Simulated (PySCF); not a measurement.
# SrF (SMILES [F][Sr]) at U-wB97X/def2-TZVPP (core potential)

Aim: the vertical doublet–quartet gap of SrF at U-wB97X/def2-TZVPP (core potential), from 2 runs. 

Program for the calculation: PySCF 2.14.0.

3 further runs of the same task are left out: 1 that didn't finish, 2 set aside as unsound or not needed. Runs told in other sessions of the task aren't counted.

### 1 Starting point

The species is SrF (2 atoms), meant as a doublet with charge 0. As SMILES, `[F][Sr]`. Geometry: a GFN2-xTB relaxation, a rough one for these elements and not checked as a minimum.

Bond lengths: F1–Sr2 1.943 Å.

### 2 A single-point energy at U-wB97X/def2-TZVPP (core potential)

calc.py

```python
from pyscf import gto, dft

system = gto.M(
    atom='''
F      0.000000     0.000000     0.000000
Sr     0.000000     0.000000     3.671776
''',
    basis='def2-tzvpp',
    verbose=4,
    max_memory=1860,
    unit='bohr',
    spin=1,
    ecp={'Sr': 'def2-svp'},
)

mf = dft.UKS(system, xc='wb97x')
mf.grids.level = 5
mf.conv_tol = 1e-10
mf.kernel()
if not mf.converged:
    mf = mf.newton().run(mf.mo_coeff, mf.mo_occ)

e_tot = mf.e_tot
print('E(%s) = %.9f' % ('WB97X', e_tot))
```

The run is started by

```sh
$ OMP_NUM_THREADS=1 python calc.py
```

Output:

```text
PySCF version 2.14.0

[INPUT] num. atoms = 2
[INPUT] num. electrons = 19
[INPUT] charge = 0
[INPUT] spin (= nelec alpha-beta = 2S) = 1
[INPUT] symmetry False subgroup None
[INPUT] Mole.unit = bohr
[INPUT] Symbol           X                Y                Z      unit          X                Y                Z       unit  Magmom
[INPUT]  1 F      0.000000000000   0.000000000000   0.000000000000 AA    0.000000000000   0.000000000000   0.000000000000 Bohr   0.0
[INPUT]  2 Sr     0.000000000000   0.000000000000   1.943020182803 AA    0.000000000000   0.000000000000   3.671776000000 Bohr   0.0

nuclear repulsion = 24.5112991642192
number of shells = 25
number of NR pGTOs = 106
number of NR cGTOs = 71
basis = def2-tzvpp
ecp = {'Sr': 'def2-svp'}

[... 33 lines left out ...]
WARN: HOMO -0.309835220111136 >= LUMO -0.309835220111143
[... 54 lines left out ...]
converged SCF energy = -130.62562631014  <S^2> = 0.75045782  2S+1 = 2.0004578
E(WB97X) = -130.625626310
```

It took 11 s on 1 thread of Arm Neoverse V2, shared host; peak memory 0.33 GiB.

### 3 The quartet at the same level

input.py

```python
from pyscf import gto, dft

molecule = gto.M(
    atom='''
F      0.000000     0.000000     0.000000
Sr     0.000000     0.000000     3.671776
''',
    ecp={'Sr': 'def2-svp'},
    verbose=4,
    unit='bohr',
    spin=3,
    basis='def2-tzvpp',
    charge=0,
    max_memory=1860,
)

ks = dft.UKS(molecule)
ks.xc = 'wb97x'
ks.conv_tol = 1e-10
ks.grids.level = 5
ks.kernel()
if not ks.converged:
    ks = ks.newton().run(ks.mo_coeff, ks.mo_occ)

e_final = ks.e_tot
print(f'total energy: {e_final:.8f} hartree')
```

The run is started by

```sh
$ OMP_NUM_THREADS=1 python input.py
```

Output:

```text
PySCF version 2.14.0

[INPUT] num. atoms = 2
[INPUT] num. electrons = 19
[INPUT] charge = 0
[INPUT] spin (= nelec alpha-beta = 2S) = 3
[INPUT] symmetry False subgroup None
[INPUT] Mole.unit = bohr
[INPUT] Symbol           X                Y                Z      unit          X                Y                Z       unit  Magmom
[INPUT]  1 F      0.000000000000   0.000000000000   0.000000000000 AA    0.000000000000   0.000000000000   0.000000000000 Bohr   0.0
[INPUT]  2 Sr     0.000000000000   0.000000000000   1.943020182803 AA    0.000000000000   0.000000000000   3.671776000000 Bohr   0.0

nuclear repulsion = 24.5112991642192
number of shells = 25
number of NR pGTOs = 106
number of NR cGTOs = 71
basis = def2-tzvpp
ecp = {'Sr': 'def2-svp'}

[... 31 lines left out ...]
[... the frontier-level lines of each cycle are left out ...]
[... 3 lines left out ...]
[... 5 lines left out ...]
[... 5 lines left out ...]
[... 5 lines left out ...]
[... 5 lines left out ...]
[... 5 lines left out ...]
[... 5 lines left out ...]
[... 5 lines left out ...]
[... 5 lines left out ...]
[... 5 lines left out ...]

cycle= 10 E= -130.284192557286  delta_E= -9.74e-08  |g|= 4.5e-05  |ddm|= 0.00156


cycle= 11 E= -130.284192573584  delta_E= -1.63e-08  |g|= 1.98e-05  |ddm|= 0.000384


cycle= 12 E= -130.28419257734  delta_E= -3.76e-09  |g|= 6.84e-06  |ddm|= 0.000253


cycle= 13 E= -130.284192577569  delta_E= -2.29e-10  |g|= 3.08e-06  |ddm|= 7.98e-05


cycle= 14 E= -130.284192577592  delta_E= -2.38e-11  |g|= 1.05e-06  |ddm|= 3.22e-05


Extra cycle  E= -130.284192577593  delta_E= -6.82e-13  |g|= 7.13e-07  |ddm|= 2.84e-06
converged SCF energy = -130.284192577593  <S^2> = 3.7530429  2S+1 = 4.0015212
total energy: -130.28419258 hartree
```

It took 11 s on 1 thread of Arm Neoverse V2, shared host; peak memory 0.34 GiB.

### 4 Outcome

At U-wB97X/def2-TZVPP (core potential):

| quantity | value |
| --- | --- |
| doublet: total energy | -130.62563 Eh |
| doublet: dipole moment | 2.34 D |
| doublet: HOMO energy (highest over α and β) | -5.07 eV |
| doublet: LUMO energy (lowest over α and β) | 0.40 eV |
| doublet: ⟨S²⟩ | 0.750 |
| quartet: total energy | -130.28419 Eh |
| quartet: dipole moment | 1.63 D |
| quartet: HOMO energy (highest over α and β) | -3.23 eV |
| quartet: ⟨S²⟩ | 3.753 |
| vertical energy of the quartet above the doublet | 9.291 eV |

What this shows: At this shape the quartet lies 9.29 eV (896 kJ/mol) above the doublet.
